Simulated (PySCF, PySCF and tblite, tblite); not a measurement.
# C2H8BGe−: a scan of pyramidal angle

Aim: follow energy and NMR parameters of C2H8BGe− (`C[B](C)[GeH2-]`) along pyramidal angle.

Computed with tblite 0.8.0 (tight binding) and PySCF 2.14.0 (DFT, with response routines of our own); each step states its level. Atoms count from 0 throughout.

## 1. The starting structure

12 atoms, charge -1, multiplicity 1; geometry from: force field or distance geometry start.

Bonds of the start (Å): B1–C2 1.58, B1–Ge3 2.03, C0–B1 1.59, C0–H4 1.10, C0–H5 1.11, C0–H6 1.12, C2–H7 1.11, C2–H8 1.11, C2–H9 1.12, Ge3–H10 1.54, Ge3–H11 1.56.

## 2. GFN2-xTB relaxation, start minimum

The job: settings as JSON, then the geometry in Å.

```
{"job": {"xc": "GFN2-xTB", "basis": "xTB", "kind": "relax"}, "charge": -1, "multiplicity": 1}
C     -0.783000    -1.426100    -0.025300
B      0.007500    -0.051400    -0.125600
C     -0.739000     1.320900     0.088800
Ge     2.000200    -0.067000    -0.491000
H     -0.107700    -2.282500    -0.179700
H     -1.260900    -1.513600     0.976600
H     -1.584500    -1.435100    -0.803300
H     -1.204300     1.353100     1.098000
H     -0.032100     2.167600    -0.008400
H     -1.544500     1.424800    -0.680400
H      2.533800     1.377800    -0.517000
H      2.715800    -0.869200     0.641300
```

On the command line:

```
$ OMP_NUM_THREADS=1 python ens_run.py task.json out
```

This one command runs the whole study; its stages follow in the order run.

Standard output:

```text
step      E/eV     max force
  0    -316.48523    2.727
  1    -316.70340    1.802
  2    -316.92533    1.210
  3    -316.99014    0.988
  4    -317.04188    0.456
  5    -317.05588    0.342
  6    -317.08336    0.558
  7    -317.09567    0.526
  8    -317.10678    0.316
  9    -317.11467    0.233
 10    -317.11999    0.158
 11    -317.12326    0.201
 12    -317.12644    0.154
 13    -317.12973    0.160
 14    -317.13341    0.178
 15    -317.13754    0.199
 16    -317.14140    0.174
 17    -317.14443    0.175
 18    -317.14713    0.156
 19    -317.15014    0.181
 20    -317.15329    0.183
 21    -317.15588    0.148
 22    -317.15803    0.118
 23    -317.16028    0.140
 24    -317.16271    0.126
 25    -317.16492    0.160
 26    -317.16675    0.159
 27    -317.16863    0.148
 28    -317.17113    0.216
 29    -317.17467    0.231
 30    -317.17855    0.159
 31    -317.18135    0.095
 32    -317.18287    0.099
 33    -317.18397    0.104
 34    -317.18510    0.076
 35    -317.18599    0.076
 36    -317.18664    0.071
 37    -317.18729    0.070
 38    -317.18820    0.080
 39    -317.18938    0.080
 40    -317.19053    0.069
 41    -317.19125    0.062
 42    -317.19173    0.058
 43    -317.19227    0.057
 44    -317.19293    0.053
 45    -317.19345    0.039
 46    -317.19370    0.026
 47    -317.19377    0.016
 48    -317.19381    0.016
 49    -317.19387    0.022
 50    -317.19394    0.034
 51    -317.19401    0.035
 52    -317.19410    0.026
 53    -317.19423    0.030
 54    -317.19442    0.039
 55    -317.19467    0.054
 56    -317.19492    0.053
 57    -317.19506    0.028
 58    -317.19511    0.013
 59    -317.19513    0.014
 60    -317.19516    0.015
 61    -317.19518    0.012
 62    -317.19519    0.009
 63    -317.19520    0.007
 64    -317.19520    0.008
 65    -317.19521    0.006
 66    -317.19521    0.002
 67    -317.06203    1.208
 68    -317.15397    0.656
 69    -317.18751    0.420
 70    -317.19175    0.248
 71    -317.19445    0.114
 72    -317.19469    0.075
 73    -317.19491    0.027
 74    -317.19496    0.024
 75    -317.19504    0.022
 76    -317.19506    0.012
 77    -317.19507    0.011
 78    -317.19508    0.010
 79    -317.19509    0.006
 80    -317.19509    0.004
 81    -317.19509    0.004
 82    -317.19509    0.008
 83    -317.19510    0.009
 84    -317.19510    0.007
 85    -317.19511    0.007
 86    -317.19511    0.009
 87    -317.19512    0.010
 88    -317.19513    0.011
 89    -317.19513    0.006
 90    -317.19514    0.006
 91    -317.19514    0.009
 92    -317.19515    0.016
 93    -317.19517    0.019
 94    -317.19519    0.014
 95    -317.19520    0.010
 96    -317.19520    0.008
 97    -317.19521    0.016
 98    -317.19522    0.021
 99    -317.19524    0.018
100    -317.19525    0.010
101    -317.19526    0.007
102    -317.19526    0.011
103    -317.19528    0.016
104    -317.19529    0.017
105    -317.19532    0.016
106    -317.19534    0.016
107    -317.19537    0.021
108    -317.19541    0.026
109    -317.19544    0.021
110    -317.19546    0.009
111    -317.19546    0.006
112    -317.19547    0.009
113    -317.19548    0.011
114    -317.19548    0.009
115    -317.19549    0.007
116    -317.19550    0.006
117    -317.19550    0.006
118    -317.19551    0.006
119    -317.19551    0.004
120    -317.19551    0.005
121    -317.19552    0.008
122    -317.19553    0.012
123    -317.19554    0.012
124    -317.19555    0.010
125    -317.19556    0.008
126    -317.19556    0.007
127    -317.19557    0.007
128    -317.19557    0.005
129    -317.19558    0.005
130    -317.19558    0.008
131    -317.19559    0.010
132    -317.19560    0.009
133    -317.19560    0.005
134    -317.19560    0.004
135    -317.19560    0.004
136    -317.19561    0.004
137    -317.19561    0.005
138    -317.19561    0.004
139    -317.19561    0.004
140    -317.19561    0.003
```

The energy fell by 0.710 eV, and the atoms moved 0.33 Å (root mean square).

## 3. Relaxed scan, pyramidal angle

The job: settings as JSON, then the geometry in Å.

```
{"job": {"xc": "GFN2-xTB", "basis": "xTB", "coordinate": [["t", [11, 1, 10, 3], 0.3333333333333333], ["t", [1, 10, 11, 3], 0.3333333333333333], ["t", [10, 11, 1, 3], 0.3333333333333333]], "kind": "drive"}, "charge": -1, "multiplicity": 1}
C     -0.718543    -1.347553     0.062773
B      0.143685     0.005180    -0.009642
C     -0.786754     1.313061     0.032241
Ge     1.987426     0.039160    -0.773940
H     -0.112069    -2.247372     0.190792
H     -1.452770    -1.333054     0.875523
H     -1.288680    -1.483004    -0.863955
H     -1.145651     1.485580     1.052419
H     -0.264916     2.222921    -0.273365
H     -1.682362     1.225829    -0.596280
H      2.615394     1.246657     0.080616
H      2.702855    -1.044551     0.172697
```

Standard output:

```text
point  coordinate     E/eV
  0     49.500     -317.19557
  1     59.300     -317.04451
```

## 4. Relaxed scan, pyramidal angle

job is that of step 3.

Standard output:

```text
point  coordinate     E/eV
  0     37.000     -317.06256
  1     19.600     -316.73764
  2      0.000     -316.55350
  3    -19.600     -316.73801
  4    -36.900     -317.06529
  5    -49.500     -317.19492
  6    -59.300     -317.04259
```

The highest point is number 2, 11.7 kcal/mol above the first.

## 5. Shieldings, coordinate held at -59.3: CAM-B3LYP/pcSseg-1

The job: settings as JSON, then the geometry in Å.

```
{"job": {"kind": "nmr", "xc": "CAM-B3LYP", "basis": "pcSseg-1", "every": 1, "pop": false}, "charge": -1, "multiplicity": 1}
C     -0.662330    -1.339988     0.050967
B      0.175856     0.017974     0.177910
C     -0.735358     1.317587    -0.029089
Ge     2.176252     0.090993     0.751206
H     -0.038804    -2.234161    -0.001253
H     -1.303732    -1.451202     0.933228
H     -1.328677    -1.357324    -0.818339
H     -1.383666     1.446627     0.845550
H     -0.161297     2.239448    -0.135879
H     -1.399628     1.245862    -0.897064
H      2.307356     1.143796    -0.517599
H      2.368542    -1.034759    -0.444979
```

Standard output:

```text
coarse grid: 42736 points
cycle   1  E = -2182.6216177284  dE = -7.035e-01  |g| = 8.419e-01  |ddm| = 2.978e+00
cycle   2  E = -2182.6443041484  dE = -2.269e-02  |g| = 6.775e-01  |ddm| = 1.158e+00
cycle   3  E = -2182.6985532597  dE = -5.425e-02  |g| = 8.798e-02  |ddm| = 5.234e-01
cycle   4  E = -2182.7000338938  dE = -1.481e-03  |g| = 1.937e-02  |ddm| = 1.702e-01
cycle   5  E = -2182.7001210353  dE = -8.714e-05  |g| = 6.150e-03  |ddm| = 3.086e-02
cycle   6  E = -2182.7001307696  dE = -9.734e-06  |g| = 1.253e-03  |ddm| = 8.764e-03
final grid: 89640 points
cycle   7  E = -2182.7001160904  dE = -5.954e-07  |g| = 1.032e-03  |ddm| = 5.839e-03
cycle   8  E = -2182.7001161669  dE = -7.654e-08  |g| = 1.053e-03  |ddm| = 2.470e-03
cycle   9  E = -2182.7001164892  dE = -3.222e-07  |g| = 1.132e-04  |ddm| = 1.341e-03
cycle  10  E = -2182.7001164972  dE = -8.056e-09  |g| = 5.509e-05  |ddm| = 2.917e-04
cycle  11  E = -2182.7001165015  dE = -4.242e-09  |g| = 1.930e-05  |ddm| = 3.420e-04
cycle  12  E = -2182.7001165016  dE = -1.810e-10  |g| = 4.520e-06  |ddm| = 4.979e-05
converged SCF energy = -2182.7001165016

GIAO shielding tensors (ppm)
atom      isotropic    diamagn.    paramagn.     s11        s22        s33       span
  0 C      161.710     248.667     -86.957    147.737    155.264    182.129     34.391
  1 B      -40.730     188.084    -228.814   -231.568    -13.433    122.810    354.378
  2 C      161.778     248.674     -86.896    147.777    155.435    182.122     34.345
  3 Ge    1774.620    2755.744    -981.124   1621.232   1646.127   2056.502    435.270
  4 H       29.656      31.628      -1.973     25.946     30.143     32.877      6.931
  5 H       31.409      31.033       0.375     28.164     30.440     35.622      7.458
  6 H       31.173      31.633      -0.460     27.809     30.528     35.182      7.373
  7 H       31.414      31.029       0.385     28.166     30.440     35.635      7.469
  8 H       29.662      31.622      -1.960     25.955     30.151     32.881      6.926
  9 H       31.180      31.631      -0.451     27.815     30.531     35.192      7.377
 10 H       29.480      29.235       0.246     23.560     27.683     37.199     13.639
 11 H       29.477      29.244       0.233     23.557     27.668     37.206     13.648
```

Wall time 11 s (1 thread of Intel Xeon 6975P-C, shared host); peak memory 0.75 GiB.

This run: HOMO -1.58 eV, LUMO 5.36 eV.

## 6. Shieldings, coordinate held at 0: CAM-B3LYP/pcSseg-1

The job: settings as JSON, then the geometry in Å.

```
{"job": {"kind": "nmr", "xc": "CAM-B3LYP", "basis": "pcSseg-1", "every": 1, "pop": false}, "charge": -1, "multiplicity": 1}
C     -0.757811    -1.383768     0.080312
B      0.054024     0.009288    -0.010934
C     -0.834861     1.357523    -0.006770
Ge     1.898263     0.056521    -0.112933
H     -0.089556    -2.248782     0.065567
H     -1.356925    -1.464684     0.996773
H     -1.463237    -1.518720    -0.750005
H     -1.435180     1.466408     0.905799
H     -0.217662     2.256370    -0.083450
H     -1.549282     1.396821    -0.839212
H      2.855276     1.251993    -0.205521
H      2.916962    -1.090567    -0.129301
```

Standard output:

```text
coarse grid: 42736 points
cycle   1  E = -2182.6040526072  dE = -4.698e-01  |g| = 9.169e-01  |ddm| = 3.047e+00
cycle   2  E = -2182.5903756054  dE =  1.368e-02  |g| = 8.591e-01  |ddm| = 1.238e+00
cycle   3  E = -2182.7031127063  dE = -1.127e-01  |g| = 1.042e-01  |ddm| = 7.246e-01
cycle   4  E = -2182.7059965509  dE = -2.884e-03  |g| = 2.424e-02  |ddm| = 1.413e-01
cycle   5  E = -2182.7062001426  dE = -2.036e-04  |g| = 5.075e-03  |ddm| = 3.770e-02
cycle   6  E = -2182.7062080401  dE = -7.898e-06  |g| = 1.674e-03  |ddm| = 7.709e-03
final grid: 89640 points
cycle   7  E = -2182.7061893796  dE = -5.780e-07  |g| = 1.518e-03  |ddm| = 4.297e-03
cycle   8  E = -2182.7061894533  dE = -7.370e-08  |g| = 1.599e-03  |ddm| = 2.959e-03
cycle   9  E = -2182.7061900047  dE = -5.514e-07  |g| = 1.107e-04  |ddm| = 1.433e-03
cycle  10  E = -2182.7061900109  dE = -6.259e-09  |g| = 6.910e-05  |ddm| = 2.435e-04
cycle  11  E = -2182.7061900134  dE = -2.467e-09  |g| = 2.652e-05  |ddm| = 2.109e-04
cycle  12  E = -2182.7061900137  dE = -3.201e-10  |g| = 5.065e-06  |ddm| = 8.745e-05
converged SCF energy = -2182.7061900137

GIAO shielding tensors (ppm)
atom      isotropic    diamagn.    paramagn.     s11        s22        s33       span
  0 C      173.939     245.899     -71.960    163.116    174.406    184.295     21.179
  1 B       49.169     192.560    -143.390    -42.640     64.040    126.108    168.749
  2 C      174.020     245.849     -71.829    163.173    174.500    184.387     21.214
  3 Ge    1602.233    2757.501   -1155.268   1442.493   1553.850   1810.355    367.862
  4 H       30.784      31.345      -0.561     26.026     31.501     34.827      8.801
  5 H       31.478      30.571       0.908     28.343     28.731     37.362      9.020
  6 H       31.499      30.574       0.925     28.372     28.757     37.370      8.998
  7 H       31.482      30.557       0.925     28.343     28.728     37.375      9.032
  8 H       30.792      31.319      -0.528     26.037     31.490     34.849      8.812
  9 H       31.510      30.566       0.944     28.377     28.773     37.379      9.002
 10 H       28.549      31.007      -2.458     22.223     23.757     39.667     17.444
 11 H       28.555      31.013      -2.458     22.226     23.775     39.664     17.439
```

It took 9.9 s on 1 thread of Intel Xeon 6975P-C, shared host; peak memory 0.77 GiB.

This run: HOMO -0.56 eV, LUMO 6.50 eV.

## 7. Shieldings, coordinate held at 59.3: CAM-B3LYP/pcSseg-1

The job: settings as JSON, then the geometry in Å.

```
{"job": {"kind": "nmr", "xc": "CAM-B3LYP", "basis": "pcSseg-1", "every": 1, "pop": false}, "charge": -1, "multiplicity": 1}
C     -0.669272    -1.338508     0.052880
B      0.155381     0.005371    -0.223254
C     -0.724365     1.318436     0.023091
Ge     2.096814     0.033246    -0.975880
H     -0.032209    -2.205682     0.232529
H     -1.370650    -1.267343     0.891907
H     -1.270200    -1.569551    -0.834194
H     -1.017656     1.397922     1.074226
H     -0.213029     2.247999    -0.234786
H     -1.656281     1.286901    -0.554308
H      2.329010     1.184265     0.188715
H      2.401765    -0.994769     0.284450
```

Standard output:

```text
coarse grid: 42736 points
cycle   1  E = -2182.6218517727  dE = -7.027e-01  |g| = 8.418e-01  |ddm| = 2.977e+00
cycle   2  E = -2182.6445613421  dE = -2.271e-02  |g| = 6.773e-01  |ddm| = 1.157e+00
cycle   3  E = -2182.6987526470  dE = -5.419e-02  |g| = 8.790e-02  |ddm| = 5.213e-01
cycle   4  E = -2182.7002288938  dE = -1.476e-03  |g| = 1.933e-02  |ddm| = 1.702e-01
cycle   5  E = -2182.7003156071  dE = -8.671e-05  |g| = 6.151e-03  |ddm| = 3.078e-02
cycle   6  E = -2182.7003253133  dE = -9.706e-06  |g| = 1.251e-03  |ddm| = 8.833e-03
final grid: 89640 points
cycle   7  E = -2182.7003091027  dE = -5.689e-07  |g| = 1.030e-03  |ddm| = 5.811e-03
cycle   8  E = -2182.7003091728  dE = -7.009e-08  |g| = 1.053e-03  |ddm| = 2.451e-03
cycle   9  E = -2182.7003094934  dE = -3.207e-07  |g| = 1.105e-04  |ddm| = 1.328e-03
cycle  10  E = -2182.7003095006  dE = -7.186e-09  |g| = 5.263e-05  |ddm| = 2.762e-04
cycle  11  E = -2182.7003095044  dE = -3.793e-09  |g| = 1.879e-05  |ddm| = 3.248e-04
cycle  12  E = -2182.7003095046  dE = -1.778e-10  |g| = 4.375e-06  |ddm| = 4.768e-05
converged SCF energy = -2182.7003095046

GIAO shielding tensors (ppm)
atom      isotropic    diamagn.    paramagn.     s11        s22        s33       span
  0 C      161.637     248.908     -87.271    144.800    157.822    182.288     37.488
  1 B      -40.917     188.136    -229.053   -232.007    -13.713    122.968    354.976
  2 C      162.333     248.436     -86.103    149.316    157.445    180.238     30.922
  3 Ge    1781.080    2755.830    -974.749   1624.255   1664.482   2054.504    430.249
  4 H       29.638      31.621      -1.983     25.764     30.269     32.881      7.117
  5 H       31.143      31.780      -0.637     27.874     30.485     35.071      7.197
  6 H       31.398      30.964       0.434     28.060     30.585     35.550      7.490
  7 H       31.246      31.393      -0.147     27.918     30.543     35.277      7.359
  8 H       29.782      31.621      -1.839     26.209     30.190     32.946      6.737
  9 H       31.397      31.191       0.206     27.854     30.464     35.872      8.018
 10 H       29.496      29.266       0.230     23.660     27.718     37.111     13.451
 11 H       29.504      29.251       0.253     23.555     27.593     37.364     13.810
```

Run time: 10 s. Hardware: 1 thread of Intel Xeon 6975P-C, shared host; peak memory 0.71 GiB.

This run: HOMO -1.59 eV, LUMO 5.39 eV.

## 8. Shieldings, coordinate held at -36.9: CAM-B3LYP/pcSseg-1

The job: settings as JSON, then the geometry in Å.

```
{"job": {"kind": "nmr", "xc": "CAM-B3LYP", "basis": "pcSseg-1", "every": 1, "pop": false}, "charge": -1, "multiplicity": 1}
C     -0.741932    -1.352139     0.053889
B      0.100667     0.007830    -0.142930
C     -0.818619     1.327014    -0.028391
Ge     1.965025     0.073722     0.326848
H     -0.110536    -2.244199     0.078163
H     -1.329666    -1.354113     0.980705
H     -1.460268    -1.495489    -0.761081
H     -1.403479     1.353614     0.899879
H     -0.239993     2.253864    -0.063924
H     -1.546049     1.376620    -0.846432
H      2.767856     1.257929    -0.347292
H      2.829633    -1.107627    -0.271313
```

Standard output:

```text
coarse grid: 42736 points
cycle   1  E = -2182.6227556211  dE = -5.770e-01  |g| = 8.742e-01  |ddm| = 2.973e+00
cycle   2  E = -2182.6305925884  dE = -7.837e-03  |g| = 7.587e-01  |ddm| = 1.163e+00
cycle   3  E = -2182.7065106087  dE = -7.592e-02  |g| = 9.958e-02  |ddm| = 6.118e-01
cycle   4  E = -2182.7088666460  dE = -2.356e-03  |g| = 2.497e-02  |ddm| = 1.508e-01
cycle   5  E = -2182.7090730323  dE = -2.064e-04  |g| = 5.305e-03  |ddm| = 4.141e-02
cycle   6  E = -2182.7090820056  dE = -8.973e-06  |g| = 1.314e-03  |ddm| = 9.120e-03
final grid: 89640 points
cycle   7  E = -2182.7090514056  dE = -4.925e-07  |g| = 1.026e-03  |ddm| = 3.565e-03
cycle   8  E = -2182.7090515166  dE = -1.110e-07  |g| = 9.294e-04  |ddm| = 1.891e-03
cycle   9  E = -2182.7090517175  dE = -2.009e-07  |g| = 1.020e-04  |ddm| = 7.342e-04
cycle  10  E = -2182.7090517208  dE = -3.290e-09  |g| = 3.776e-05  |ddm| = 2.057e-04
cycle  11  E = -2182.7090517223  dE = -1.481e-09  |g| = 1.766e-05  |ddm| = 2.211e-04
cycle  12  E = -2182.7090517224  dE = -1.178e-10  |g| = 2.097e-06  |ddm| = 4.879e-05
converged SCF energy = -2182.7090517224

GIAO shielding tensors (ppm)
atom      isotropic    diamagn.    paramagn.     s11        s22        s33       span
  0 C      169.137     247.405     -78.268    155.054    169.794    182.562     27.508
  1 B        5.127     189.330    -184.203   -140.440     27.103    128.717    269.158
  2 C      169.168     247.377     -78.209    155.036    169.903    182.565     27.529
  3 Ge    1650.668    2755.847   -1105.179   1505.225   1592.974   1853.806    348.581
  4 H       30.229      31.412      -1.183     26.119     31.078     33.490      7.371
  5 H       31.217      31.007       0.210     28.562     28.697     36.393      7.831
  6 H       31.654      30.958       0.696     28.140     30.190     36.631      8.491
  7 H       31.214      30.988       0.226     28.567     28.683     36.393      7.826
  8 H       30.229      31.381      -1.152     26.123     31.064     33.500      7.377
  9 H       31.653      30.944       0.709     28.136     30.195     36.628      8.492
 10 H       28.547      29.996      -1.449     22.516     24.775     38.350     15.835
 11 H       28.555      30.004      -1.449     22.518     24.799     38.349     15.830
```

It took 10 s on 1 thread of Intel Xeon 6975P-C, shared host; peak memory 0.71 GiB.

Key values: HOMO -0.92 eV, LUMO 5.44 eV.

## 9. Shieldings, coordinate held at 37: CAM-B3LYP/pcSseg-1

The job: settings as JSON, then the geometry in Å.

```
{"job": {"kind": "nmr", "xc": "CAM-B3LYP", "basis": "pcSseg-1", "every": 1, "pop": false}, "charge": -1, "multiplicity": 1}
C     -0.742865    -1.358791     0.064085
B      0.112173     0.005863     0.115709
C     -0.813020     1.323532     0.039467
Ge     1.920975     0.046264    -0.540309
H     -0.126912    -2.257587     0.152637
H     -1.488550    -1.402506     0.865340
H     -1.301276    -1.451715    -0.875564
H     -1.220779     1.570128     1.026639
H     -0.256847     2.203219    -0.293551
H     -1.677625     1.217722    -0.628513
H      2.764555     1.284790    -0.031873
H      2.858521    -1.082083     0.052130
```

Standard output:

```text
coarse grid: 42736 points
cycle   1  E = -2182.6228388327  dE = -5.770e-01  |g| = 8.731e-01  |ddm| = 2.970e+00
cycle   2  E = -2182.6312229580  dE = -8.384e-03  |g| = 7.558e-01  |ddm| = 1.150e+00
cycle   3  E = -2182.7062424286  dE = -7.502e-02  |g| = 9.914e-02  |ddm| = 6.033e-01
cycle   4  E = -2182.7085661255  dE = -2.324e-03  |g| = 2.478e-02  |ddm| = 1.496e-01
cycle   5  E = -2182.7087683753  dE = -2.022e-04  |g| = 5.283e-03  |ddm| = 4.083e-02
cycle   6  E = -2182.7087772797  dE = -8.904e-06  |g| = 1.307e-03  |ddm| = 9.090e-03
final grid: 89640 points
cycle   7  E = -2182.7088122398  dE = -4.859e-07  |g| = 1.022e-03  |ddm| = 3.529e-03
cycle   8  E = -2182.7088123497  dE = -1.099e-07  |g| = 9.246e-04  |ddm| = 1.909e-03
cycle   9  E = -2182.7088125493  dE = -1.996e-07  |g| = 1.029e-04  |ddm| = 7.258e-04
cycle  10  E = -2182.7088125527  dE = -3.400e-09  |g| = 3.814e-05  |ddm| = 2.081e-04
cycle  11  E = -2182.7088125543  dE = -1.560e-09  |g| = 1.765e-05  |ddm| = 2.267e-04
cycle  12  E = -2182.7088125544  dE = -1.255e-10  |g| = 2.056e-06  |ddm| = 5.003e-05
converged SCF energy = -2182.7088125544

GIAO shielding tensors (ppm)
atom      isotropic    diamagn.    paramagn.     s11        s22        s33       span
  0 C      169.110     247.451     -78.341    155.162    169.479    182.690     27.528
  1 B        4.822     189.078    -184.256   -140.018     25.764    128.719    268.737
  2 C      169.148     247.457     -78.310    155.170    169.483    182.790     27.619
  3 Ge    1651.092    2755.914   -1104.822   1499.916   1601.914   1851.447    351.531
  4 H       30.253      31.354      -1.101     26.115     30.987     33.658      7.543
  5 H       31.646      31.044       0.602     28.006     30.454     36.478      8.472
  6 H       31.107      30.907       0.200     28.093     28.895     36.333      8.240
  7 H       31.486      30.760       0.726     28.138     29.723     36.597      8.459
  8 H       30.210      31.415      -1.204     25.999     31.257     33.375      7.376
  9 H       31.429      31.184       0.245     28.310     29.606     36.372      8.063
 10 H       28.565      30.003      -1.438     22.616     24.877     38.201     15.584
 11 H       28.523      30.008      -1.485     22.447     24.724     38.399     15.952
```

Run time: 10 s. Hardware: 1 thread of Intel Xeon 6975P-C, shared host; peak memory 0.72 GiB.

This run: HOMO -0.91 eV, LUMO 5.47 eV.

(Part 1 of 3 ends here.)
